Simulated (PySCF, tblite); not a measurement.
# C5H11AsO2S: geometry, infrared bands, NMR shifts, electronic excitations and core binding energies, part 2 of 2

tblite 0.8.0 and PySCF 2.14.0. Atoms count from 0. The steps go on from the part before.

## (6) Excited states and response: PBE0/def2-SVPD

What the job is given:

```
{"job": {"kind": "uv", "xc": "PBE0", "basis": "def2-SVPD", "ip": true}, "charge": 0, "multiplicity": 1}
C      2.695315    -0.845851    -0.784577
S      1.522908     0.500017    -0.762359
O      2.149428     1.611412    -0.048229
O      1.036589     0.689984    -2.130357
C      0.144898    -0.106539     0.254999
C     -0.570570    -1.276536    -0.443185
C     -2.077150    -1.158148    -0.254503
As    -2.515164     0.764190    -0.414513
C     -0.791768     1.089556     0.503205
H      3.523891    -0.486798    -1.409658
H      3.044753    -1.039667     0.237113
H      2.237085    -1.734693    -1.235864
H      0.627953    -0.413095     1.196307
H     -0.185883    -2.243652    -0.079003
H     -0.350542    -1.217291    -1.521711
H     -2.392724    -1.472053     0.753946
H     -2.638061    -1.764001    -0.980425
H     -1.917822     0.894773    -1.813395
H     -1.003600     1.181597     1.578113
H     -0.341117     2.044050     0.194396
```

Level: TDDFT PBE0/def2-SVPD, vertical, gas phase, core orbitals frozen in the response.

Output:

```text
coarse grid: 77104 points
cycle   1  E = -2979.9431123762  dE =  8.881e-01  |g| = 1.104e+00  |ddm| = 6.972e+00
cycle   2  E = -2979.2679200740  dE =  6.752e-01  |g| = 2.168e+00  |ddm| = 3.977e+00
cycle   3  E = -2980.1755602922  dE = -9.076e-01  |g| = 1.875e-01  |ddm| = 2.902e+00
cycle   4  E = -2980.1821474340  dE = -6.587e-03  |g| = 8.888e-02  |ddm| = 4.339e-01
cycle   5  E = -2980.1840423826  dE = -1.895e-03  |g| = 2.256e-02  |ddm| = 1.828e-01
cycle   6  E = -2980.1841708984  dE = -1.285e-04  |g| = 5.808e-03  |ddm| = 4.899e-02
cycle   7  E = -2980.1841774297  dE = -6.531e-06  |g| = 2.411e-03  |ddm| = 1.039e-02
final grid: 162368 points
cycle   8  E = -2980.1843561803  dE =  3.098e-06  |g| = 4.873e-03  |ddm| = 2.248e-02
cycle   9  E = -2980.1843402141  dE =  1.597e-05  |g| = 1.023e-02  |ddm| = 1.586e-02
cycle  10  E = -2980.1843609099  dE = -2.070e-05  |g| = 3.638e-04  |ddm| = 1.053e-02
cycle  11  E = -2980.1843609441  dE = -3.421e-08  |g| = 4.561e-05  |ddm| = 6.758e-04
cycle  12  E = -2980.1843609445  dE = -4.447e-10  |g| = 1.875e-05  |ddm| = 1.278e-04
converged SCF energy = -2980.1843609445

Static polarisability (au): isotropic 113.446, principal 97.721 109.520 133.097

Singlet excitations
state   eV       nm        f      main configurations
  1   6.2140    199.5   0.06659   H->L 0.55, H->L+1 0.41
  2   6.3405    195.5   0.04262   H->L+1 0.54, H->L 0.35, H->L+2 0.08
  3   6.7920    182.5   0.02459   H->L+2 0.62, H->L+3 0.26
  4   7.0057    177.0   0.06562   H->L+3 0.62, H->L+2 0.21
  5   7.2142    171.9   0.00725   H-1->L 0.82, H-1->L+1 0.11
  6   7.3822    168.0   0.06580   H->L+5 0.62, H->L+4 0.12, H->L+3 0.09
  7   7.5260    164.7   0.00630   H-1->L+1 0.78, H-1->L 0.11
  8   7.5720    163.7   0.01481   H-2->L 0.38, H->L+4 0.34
  9   7.6031    163.1   0.00671   H-2->L 0.48, H->L+4 0.26, H-2->L+1 0.08
 10   7.7569    159.8   0.04447   H->L+7 0.58, H->L+9 0.12, H->L+5 0.10

Triplet excitations (Tamm-Dancoff, eV): 5.1879 5.5805 6.4331 6.6407
Vertical ionisation energy (delta-SCF) = 9.0912 eV
```

Wall time 11 min (1 thread of Arm Neoverse N1, shared host); peak memory 1.4 GiB.

Frontier orbitals and where they lie:

```tsv
orbital	eV	atoms
HOMO−3	-8.85	C6 20 %, As7 19 %, O3 14 %
HOMO−2	-8.61	O3 42 %, O2 36 %, S1 5 %
HOMO−1	-8.29	O2 29 %, O3 21 %, C4 12 %
HOMO	-7.21	As7 61 %, C6 8 %, C8 8 %
LUMO	0.01	S1 15 %, H12 10 %, As7 9 %
LUMO+1	0.19	As7 38 %, C8 10 %, C6 10 %
LUMO+2	0.55	As7 26 %, S1 18 %, H17 7 %
```

With each of the 10 states as a Gaussian band of 0.4 eV half-width at 1/e, the curve within the window shown has maxima at 196 nm (ε 4,600), 169 nm (ε 5,800) L/(mol cm). Beyond the last state computed it falls off for lack of states. The curve at chosen wavelengths:

nm, ε (L/mol/cm) and a bar:
```
      154       1444 ######
      157       2661 #############
      159       3539 #################
      162       4694 ########################
      165       5450 ############################
      167       5707 ##############################
      170       5790 ##############################
      172       5696 #############################
      175       5397 ############################
      178       4955 #########################
      180       4627 ########################
      183       4200 #####################
      186       3998 ####################
      188       4027 ####################
      191       4258 #####################
      194       4532 #######################
      196       4624 #######################
      199       4505 #######################
      202       4051 ####################
      204       3603 ##################
      207       2820 #############
      209       2292 ##########
      212       1577 ######
      215       1012 ###
      217        727 ##
      220        420
```

Ground-state properties from the same run:

```tsv
property	computed
dipole moment (D)	5.02
polarisability (Å³)	16.81
HOMO–LUMO gap (eV)	7.22
−ε(HOMO) (eV)	7.21
```

## (7) Nuclear shieldings: mPW1PW91/pcSseg-1

The job, as its differences from that of step 6:

```diff
@@ -1,2 +1,2 @@
-{"job": {"kind": "uv", "xc": "PBE0", "basis": "def2-SVPD", "ip": true}, "charge": 0, "multiplicity": 1}
+{"job": {"kind": "nmr", "xc": "mPW1PW91", "basis": "pcSseg-1", "pop": false}, "charge": 0, "multiplicity": 1}
 C      2.695315    -0.845851    -0.784577
```

With the program's defaults for keys left out, this is: GIAO mPW1PW91/pcSseg-1 NMR shielding, non-relativistic, gas phase.

Output:

```text
coarse grid: 77104 points
cycle   1  E = -2981.1598151836  dE =  8.778e-01  |g| = 1.343e+00  |ddm| = 4.314e+00
cycle   2  E = -2980.4688982183  dE =  6.909e-01  |g| = 2.300e+00  |ddm| = 3.086e+00
cycle   3  E = -2981.4119583341  dE = -9.431e-01  |g| = 3.139e-01  |ddm| = 2.395e+00
cycle   4  E = -2981.4281591065  dE = -1.620e-02  |g| = 1.132e-01  |ddm| = 3.358e-01
cycle   5  E = -2981.4306112565  dE = -2.452e-03  |g| = 3.129e-02  |ddm| = 1.246e-01
cycle   6  E = -2981.4308525707  dE = -2.413e-04  |g| = 8.567e-03  |ddm| = 3.611e-02
cycle   7  E = -2981.4308663473  dE = -1.378e-05  |g| = 3.434e-03  |ddm| = 9.602e-03
cycle   8  E = -2981.4308684669  dE = -2.120e-06  |g| = 1.100e-03  |ddm| = 3.531e-03
final grid: 162368 points
cycle   9  E = -2981.4310224238  dE =  3.099e-07  |g| = 2.122e-03  |ddm| = 4.828e-03
cycle  10  E = -2981.4310199146  dE =  2.509e-06  |g| = 4.250e-03  |ddm| = 5.049e-03
cycle  11  E = -2981.4310232754  dE = -3.361e-06  |g| = 2.698e-04  |ddm| = 3.399e-03
cycle  12  E = -2981.4310232926  dE = -1.717e-08  |g| = 2.538e-05  |ddm| = 2.588e-04
cycle  13  E = -2981.4310232927  dE = -1.205e-10  |g| = 1.447e-05  |ddm| = 4.082e-05
converged SCF energy = -2981.4310232927

GIAO shielding tensors (ppm)
atom      isotropic    diamagn.    paramagn.     s11        s22        s33       span
  0 C      140.506     255.421    -114.915    114.327    122.517    184.673     70.346
  1 S      176.439    1053.663    -877.224     19.939    174.804    334.573    314.634
  2 O      122.743     400.326    -277.582     62.817    100.496    204.915    142.098
  3 O      138.723     401.573    -262.850     67.248    149.978    198.942    131.694
  4 C      114.676     258.224    -143.548     84.129    111.795    148.104     63.975
  5 C      147.526     249.797    -102.270    115.815    159.470    167.295     51.480
  6 C      155.462     248.884     -93.421    125.060    167.576    173.751     48.690
  7 As    1450.398    2875.318   -1424.921   1261.195   1517.984   1572.014    310.819
  8 C      160.707     247.862     -87.155    127.201    169.576    185.344     58.143
  9 H       28.493      25.678       2.815     25.596     25.983     33.899      8.303
 10 H       29.059      30.104      -1.045     25.831     26.594     34.753      8.922
 11 H       28.828      30.654      -1.826     24.502     28.698     33.284      8.782
 12 H       28.316      35.659      -7.343     25.391     26.514     33.043      7.652
 13 H       29.062      31.911      -2.849     22.718     28.298     36.169     13.452
 14 H       29.157      33.111      -3.954     24.441     28.722     34.309      9.868
 15 H       29.928      30.351      -0.423     24.196     27.561     38.027     13.831
 16 H       29.350      29.224       0.126     23.454     26.655     37.941     14.487
 17 H       27.783      30.006      -2.223     21.255     24.658     37.437     16.182
 18 H       29.717      31.154      -1.437     22.932     27.954     38.266     15.334
 19 H       28.532      31.064      -2.532     22.233     28.413     34.949     12.716
```

Wall time 1.7 min (1 thread of Arm Neoverse N1, shared host); peak memory 1.4 GiB.

Key values: δ C4 68.9, C0 43.0, C5 36.0, C6 28.1, H17 3.53, H12 3.00 ppm.

## (8) Core holes by ΔSCF: SCAN, X2C

The job, as its differences from that of step 7:

```diff
@@ -1,2 +1,2 @@
-{"job": {"kind": "nmr", "xc": "mPW1PW91", "basis": "pcSseg-1", "pop": false}, "charge": 0, "multiplicity": 1}
+{"job": {"kind": "xps"}, "charge": 0, "multiplicity": 1}
 C      2.695315    -0.845851    -0.784577
```

With the program's defaults for keys left out, this is: delta-SCF UKS SCAN, pcX-2 on the ionised atom, pcseg-1 elsewhere, spin-free X2C.

Output:

```text
ground state, core basis on atom 0 (C), 229 functions
  cycle   1  E = -3001.82732463  |g| = 1.13e+00
  cycle   2  E = -3000.78011825  |g| = 2.55e+00
  cycle   3  E = -3002.06299711  |g| = 3.18e-01
  cycle   4  E = -3002.08489217  |g| = 1.29e-01
  cycle   5  E = -3002.08876772  |g| = 4.58e-02
  cycle   6  E = -3002.08929950  |g| = 1.35e-02
  cycle   7  E = -3002.08932894  |g| = 7.62e-03
  cycle   8  E = -3002.08934235  |g| = 1.94e-03
  cycle   9  E = -3002.08934322  |g| = 5.32e-04
  cycle  10  E = -3002.08934119  |g| = 1.19e-04
  E(ground) = -3002.03175798 Eh
hole in C 1s of atom 0
  cycle   1  E = -2990.79778308  |g| = 1.51e+00
  cycle   2  E = -2987.91820250  |g| = 2.50e+00
  cycle   3  E = -2991.08961503  |g| = 7.04e-01
  cycle   4  E = -2991.28025670  |g| = 4.81e-01
  cycle   5  E = -2991.35200891  |g| = 2.19e-01
  cycle   6  E = -2991.37066724  |g| = 7.86e-02
  cycle   7  E = -2991.37276372  |g| = 4.04e-02
  cycle   8  E = -2991.37338750  |g| = 1.30e-02
  cycle   9  E = -2991.37345439  |g| = 5.53e-03
  cycle  10  E = -2991.37346875  |g| = 1.69e-03
  cycle  11  E = -2991.37347018  |g| = 9.64e-04
  cycle  12  E = -2991.37347196  |g| = 3.49e-04
  E(ion) = -2991.31562858 Eh   <S^2> = 0.7720   hole on atom = 1.000   binding energy = 291.601 eV
ground state, core basis on atom 1 (S), 240 functions
  cycle   1  E = -3002.28837793  |g| = 4.13e-01
  cycle   2  E = -3002.28698502  |g| = 1.17e-01
  cycle   3  E = -3002.28231402  |g| = 1.92e-01
  cycle   4  E = -3002.28918320  |g| = 2.87e-02
  cycle   5  E = -3002.28933968  |g| = 5.61e-03
  cycle   6  E = -3002.28934806  |g| = 2.12e-03
  cycle   7  E = -3002.28935118  |g| = 6.28e-04
  cycle   8  E = -3002.28935002  |g| = 2.25e-04
  E(ground) = -3002.21432313 Eh
hole in S 1s of atom 1
  cycle   1  E = -2909.87511406  |g| = 5.08e+00
  cycle   2  E = -2904.44367713  |g| = 3.93e+00
  cycle   3  E = -2861.07853839  |g| = 6.84e+00
  cycle   4  E = -2909.72993337  |g| = 1.74e+00
  cycle   5  E = -2909.77800913  |g| = 1.76e+00
  cycle   6  E = -2911.02264857  |g| = 3.17e-01
  cycle   7  E = -2911.03805258  |g| = 2.82e-01
  cycle   8  E = -2911.06519887  |g| = 1.46e-01
  cycle   9  E = -2911.07406004  |g| = 2.77e-02
  cycle  10  E = -2911.07437585  |g| = 8.43e-03
  cycle  11  E = -2911.07440555  |g| = 3.83e-03
  cycle  12  E = -2911.07441353  |g| = 6.66e-04
  cycle  13  E = -2911.07441056  |g| = 3.34e-04
  E(ion) = -2910.99258868 Eh   <S^2> = 0.7519   hole on atom = 1.000   binding energy = 2482.270 eV
hole in S 2p of atom 1
  cycle   1  E = -2995.45189813  |g| = 1.56e+00
  cycle   2  E = -2992.52173429  |g| = 2.71e+00
  cycle   3  E = -2995.55933913  |g| = 7.77e-01
  cycle   4  E = -2995.86221952  |g| = 2.46e-01
  cycle   5  E = -2995.85903011  |g| = 2.66e-01
  cycle   6  E = -2995.88871658  |g| = 5.80e-02
  cycle   7  E = -2995.88958868  |g| = 4.23e-02
  cycle   8  E = -2995.89025269  |g| = 1.39e-02
  cycle   9  E = -2995.89033700  |g| = 3.70e-03
  cycle  10  E = -2995.89034520  |g| = 1.47e-03
  cycle  11  E = -2995.89034513  |g| = 4.19e-04
  E(ion) = -2995.82252363 Eh   <S^2> = 0.7536   hole on atom = 1.001   binding energy = 173.930 eV
  2p3/2 = 173.505 eV   2p1/2 = 174.734 eV
ground state, core basis on atom 2 (O), 229 functions
  cycle   1  E = -3002.12155785  |g| = 1.14e-01
  cycle   2  E = -3002.11885907  |g| = 1.36e-01
  cycle   3  E = -3002.12134461  |g| = 7.70e-02
  cycle   4  E = -3002.12232372  |g| = 2.31e-02
  cycle   5  E = -3002.12245018  |g| = 2.76e-03
  cycle   6  E = -3002.12245292  |g| = 1.61e-03
  cycle   7  E = -3002.12245106  |g| = 2.79e-04
  E(ground) = -3002.06072407 Eh
hole in O 1s of atom 2
  cycle   1  E = -2981.53385472  |g| = 2.23e+00
  cycle   2  E = -2979.33909725  |g| = 2.66e+00
  cycle   3  E = -2981.88708550  |g| = 9.27e-01
  cycle   4  E = -2982.28575825  |g| = 4.83e-01
  cycle   5  E = -2982.33353350  |g| = 3.27e-01
  cycle   6  E = -2982.37270271  |g| = 1.07e-01
  cycle   7  E = -2982.37729222  |g| = 2.04e-02
  cycle   8  E = -2982.37748822  |g| = 8.51e-03
  cycle   9  E = -2982.37752934  |g| = 2.82e-03
  cycle  10  E = -2982.37753472  |g| = 8.90e-04
  cycle  11  E = -2982.37753281  |g| = 3.35e-04
  E(ion) = -2982.31742807 Eh   <S^2> = 0.7651   hole on atom = 1.000   binding energy = 537.242 eV
ground state, core basis on atom 3 (O), 229 functions
  cycle   1  E = -3002.12030938  |g| = 1.34e-01
  cycle   2  E = -3002.11020110  |g| = 2.50e-01
  cycle   3  E = -3002.12164412  |g| = 5.00e-02
  cycle   4  E = -3002.12204211  |g| = 2.18e-02
  cycle   5  E = -3002.12212685  |g| = 3.49e-03
  cycle   6  E = -3002.12213240  |g| = 9.27e-04
  cycle   7  E = -3002.12213112  |g| = 1.94e-04
  E(ground) = -3002.06059232 Eh
hole in O 1s of atom 3
  cycle   1  E = -2981.53316975  |g| = 2.23e+00
  cycle   2  E = -2979.40031168  |g| = 2.64e+00
  cycle   3  E = -2981.91377492  |g| = 9.04e-01
  cycle   4  E = -2982.29560892  |g| = 4.57e-01
  cycle   5  E = -2982.34105283  |g| = 3.00e-01
  cycle   6  E = -2982.37162065  |g| = 1.16e-01
  cycle   7  E = -2982.37703706  |g| = 1.70e-02
  cycle   8  E = -2982.37716156  |g| = 8.72e-03
  cycle   9  E = -2982.37720367  |g| = 2.50e-03
  cycle  10  E = -2982.37720680  |g| = 9.12e-04
  cycle  11  E = -2982.37720872  |g| = 4.06e-04
  E(ion) = -2982.31750417 Eh   <S^2> = 0.7653   hole on atom = 1.000   binding energy = 537.237 eV
ground state, core basis on atom 4 (C), 229 functions
  cycle   1  E = -3002.08974287  |g| = 9.55e-02
  cycle   2  E = -3002.08475508  |g| = 1.77e-01
  cycle   3  E = -3002.09065414  |g| = 3.12e-02
  cycle   4  E = -3002.09078430  |g| = 1.95e-02
  cycle   5  E = -3002.09085814  |g| = 4.28e-03
  cycle   6  E = -3002.09086262  |g| = 7.28e-04
  cycle   7  E = -3002.09086032  |g| = 2.10e-04
  E(ground) = -3002.03329124 Eh
hole in C 1s of atom 4
  cycle   1  E = -2990.79000063  |g| = 1.53e+00
  cycle   2  E = -2988.85984202  |g| = 2.54e+00
  cycle   3  E = -2991.20880945  |g| = 6.32e-01
  cycle   4  E = -2991.26428826  |g| = 5.50e-01
  cycle   5  E = -2991.37827021  |g| = 1.15e-01
  cycle   6  E = -2991.38331656  |g| = 4.88e-02
  cycle   7  E = -2991.38436400  |g| = 1.80e-02
  cycle   8  E = -2991.38442612  |g| = 1.44e-02
  cycle   9  E = -2991.38452031  |g| = 3.41e-03
  cycle  10  E = -2991.38452713  |g| = 1.69e-03
  cycle  11  E = -2991.38453119  |g| = 8.27e-04
  cycle  12  E = -2991.38453296  |g| = 3.14e-04
  E(ion) = -2991.32647389 Eh   <S^2> = 0.7775   hole on atom = 1.000   binding energy = 291.347 eV
ground state, core basis on atom 5 (C), 229 functions
  cycle   1  E = -3002.08976411  |g| = 5.78e-02
  cycle   2  E = -3002.08972416  |g| = 2.06e-02
  cycle   3  E = -3002.08971050  |g| = 2.21e-02
  cycle   4  E = -3002.08982495  |g| = 4.98e-03
  cycle   5  E = -3002.08983022  |g| = 8.51e-04
  cycle   6  E = -3002.08983156  |g| = 3.20e-04
  E(ground) = -3002.03180309 Eh
hole in C 1s of atom 5
  cycle   1  E = -2990.81823734  |g| = 1.52e+00
  cycle   2  E = -2989.50715658  |g| = 2.20e+00
  cycle   3  E = -2991.26042711  |g| = 5.37e-01
  cycle   4  E = -2991.27453868  |g| = 5.37e-01
  cycle   5  E = -2991.38803341  |g| = 1.25e-01
  cycle   6  E = -2991.39288384  |g| = 6.77e-02
  cycle   7  E = -2991.39464101  |g| = 2.39e-02
  cycle   8  E = -2991.39484598  |g| = 9.74e-03
  cycle   9  E = -2991.39489119  |g| = 2.79e-03
  cycle  10  E = -2991.39489641  |g| = 1.23e-03
  cycle  11  E = -2991.39490012  |g| = 6.38e-04
  cycle  12  E = -2991.39489576  |g| = 2.32e-04
  E(ion) = -2991.33599673 Eh   <S^2> = 0.7697   hole on atom = 1.000   binding energy = 291.048 eV
ground state, core basis on atom 6 (C), 229 functions
  cycle   1  E = -3002.09043667  |g| = 5.79e-02
  cycle   2  E = -3002.09039359  |g| = 2.15e-02
  cycle   3  E = -3002.09040146  |g| = 2.13e-02
  cycle   4  E = -3002.09050302  |g| = 3.08e-03
  cycle   5  E = -3002.09050570  |g| = 6.06e-04
  cycle   6  E = -3002.09050782  |g| = 2.89e-04
  E(ground) = -3002.03259335 Eh
hole in C 1s of atom 6
  cycle   1  E = -2990.82431303  |g| = 1.52e+00
  cycle   2  E = -2989.67173490  |g| = 2.09e+00
  cycle   3  E = -2991.32455594  |g| = 4.30e-01
  cycle   4  E = -2991.34955110  |g| = 3.84e-01
  cycle   5  E = -2991.40430583  |g| = 1.42e-01
  cycle   6  E = -2991.41204883  |g| = 4.17e-02
  cycle   7  E = -2991.41269201  |g| = 1.95e-02
  cycle   8  E = -2991.41282212  |g| = 9.04e-03
  cycle   9  E = -2991.41286066  |g| = 2.52e-03
  cycle  10  E = -2991.41286457  |g| = 1.23e-03
  cycle  11  E = -2991.41286599  |g| = 7.38e-04
  cycle  12  E = -2991.41286428  |g| = 2.27e-04
  E(ion) = -2991.35409551 Eh   <S^2> = 0.7719   hole on atom = 1.000   binding energy = 290.577 eV
ground state, core basis on atom 8 (C), 229 functions
  cycle   1  E = -3002.09051398  |g| = 5.71e-02
  cycle   2  E = -3002.09047252  |g| = 2.03e-02
  cycle   3  E = -3002.09041522  |g| = 2.52e-02
  cycle   4  E = -3002.09057608  |g| = 4.69e-03
  cycle   5  E = -3002.09058138  |g| = 1.03e-03
  cycle   6  E = -3002.09058380  |g| = 2.79e-04
  E(ground) = -3002.03276972 Eh
hole in C 1s of atom 8
  cycle   1  E = -2990.82228677  |g| = 1.52e+00
  cycle   2  E = -2989.65695396  |g| = 2.09e+00
  cycle   3  E = -2991.32590380  |g| = 4.28e-01
  cycle   4  E = -2991.37449825  |g| = 2.94e-01
  cycle   5  E = -2991.40726418  |g| = 1.20e-01
  cycle   6  E = -2991.41277029  |g| = 3.18e-02
  cycle   7  E = -2991.41321173  |g| = 1.15e-02
  cycle   8  E = -2991.41327134  |g| = 5.84e-03
  cycle   9  E = -2991.41328430  |g| = 3.66e-03
  cycle  10  E = -2991.41328968  |g| = 1.25e-03
  cycle  11  E = -2991.41329052  |g| = 6.77e-04
  cycle  12  E = -2991.41329308  |g| = 2.17e-04
  E(ion) = -2991.35442016 Eh   <S^2> = 0.7721   hole on atom = 1.000   binding energy = 290.573 eV
```

Wall time 5.1 min (1 thread of Arm Neoverse N1, shared host); peak memory 0.92 GiB.

The holes in one table. −ε is the ground-state orbital energy:

```tsv
hole	stands for	environment	ΔSCF (eV; 2p as the shell's mean)	−ε (eV)	⟨S²⟩
C1s on C0	C0	methyl carbon bonded to S	291.60	274.9	0.772
S1s on S1	S1	sulfone sulfur	2482.27	2419.7	0.752
S2p on S1	S1	sulfone sulfur	173.91	162.3	0.754
O1s on O2	O2	S=O oxygen	537.24	516.2	0.765
O1s on O3	O3	S=O oxygen	537.24	516.2	0.765
C1s on C4	C4	sp3 CH bonded to S	291.35	275.2	0.778
C1s on C5	C5	sp3 CH2 in a ring	291.05	274.4	0.770
C1s on C6	C6	sp3 CH2 bonded to As	290.58	274.2	0.772
C1s on C8	C8	sp3 CH2 bonded to As	290.57	274.3	0.772
```

With the spin-orbit splitting: S1 2p3/2 173.50, 2p1/2 174.73 eV. The table gives each 2p level as the mean over the whole 2p shell (two parts 2p3/2, one part 2p1/2), which differs a little from the single hole in the log.

## (9) Comparing the runs: NMR shifts

Shifts (ppm) of some atoms, chosen among heavy atoms and hydrogens apart, with basis size and wall time:

```tsv
run	C8	H13	H16	S1	O2	O3	As7	functions	time
PBE0/pcSseg-1	22.6	2.27	1.98	315	211.8	195.7	450	239	1.8 min
mPW1PW91/pcSseg-1	22.8	2.26	1.97	316	210.6	194.6	447	239	1.7 min
```

## (10) Outcome

The summary covers parts 1 to 2.

| quantity | value |
| --- | --- |
| strongest single infrared mode (GFN2-xTB) | 2027 cm⁻¹, 430 km/mol |
| zero-point energy (GFN2-xTB) | 96.0 kcal/mol |
| point group | C1 |
| rotational constants (main isotopes) | 2.18, 0.58, 0.53 GHz |
| ¹³C shifts against TMS (PBE0/pcSseg-1) | 68.7, 42.9, 36.0, 27.9, 22.6 ppm |
| ¹H shifts against TMS (PBE0/pcSseg-1, means over atoms taken as alike) | 3.54, 3.01, 2.78, 2.52, 2.27, 2.15, 1.98, 1.60, 1.39 ppm |
| ³³S shifts against CS2 (PBE0/pcSseg-1) | 315 ppm |
| ¹⁷O shifts against H2O (PBE0/pcSseg-1) | 211.8, 195.7 ppm |
| ⁷⁵As shifts against AsH3 (PBE0/pcSseg-1) | 450 ppm |
| lowest singlet (PBE0/def2-SVPD) | 6.21 eV (200 nm), f = 0.067 |
| lowest triplet | 5.19 eV |
| vertical ionisation energy (ΔSCF) | 9.09 eV |
| C1s binding energies, SCAN/pcX-2 | C0 291.60, C4 291.35, C5 291.05, C6 290.58, C8 290.57 eV |
| O1s binding energies, SCAN/pcX-2 | O2 537.24, O3 537.24 eV |
| S1s binding energies, SCAN/pcX-2 | S1 2482.27 eV |
| S2p binding energies, SCAN/pcX-2 | S1 173.91 eV |
| range of the shift of As7 | 447 to 450 ppm |

**Reading.** Relaxing lowered the energy by 1.091 eV in 162 steps; the close pair that moved most is S1–O3, from 1.522 to 1.440 Å (GFN2-xTB). No mode is imaginary among the 54: a minimum at this level. The strongest single mode, at 2027 cm⁻¹, moves mainly H17. GFN2-xTB is a fitted tight-binding method: band positions and strengths are rough. Its intensities can rank the bands wrongly. Relaxing lowered the energy by 0.345 eV in 18 steps; the close pair that moved most is C0–S1, from 1.856 to 1.785 Å (PBE0/def2-SVP). The first singlet state (HOMO→LUMO 0.55, HOMO→LUMO+1 0.41) lies at 6.21 eV and is bright. The lowest triplet lies 1.03 eV below the lowest singlet (triplets in Tamm-Dancoff, singlets in full TDDFT). The orbital energy would give 7.21 eV for ionisation, ΔSCF gives 9.09 eV. The C1s levels kept as sound span 1.03 eV, from C8 (sp3 CH2 bonded to As) up to C0 (methyl carbon bonded to S). The O1s levels computed lie within 0.01 eV of one another, too close to rank. Across the 2 runs the shift of As7 moves most, between 447 (mPW1PW91/pcSseg-1) and 450 ppm (PBE0/pcSseg-1). Spin-orbit coupling is left out, which matters for shieldings and couplings at and beside the heavy atoms.
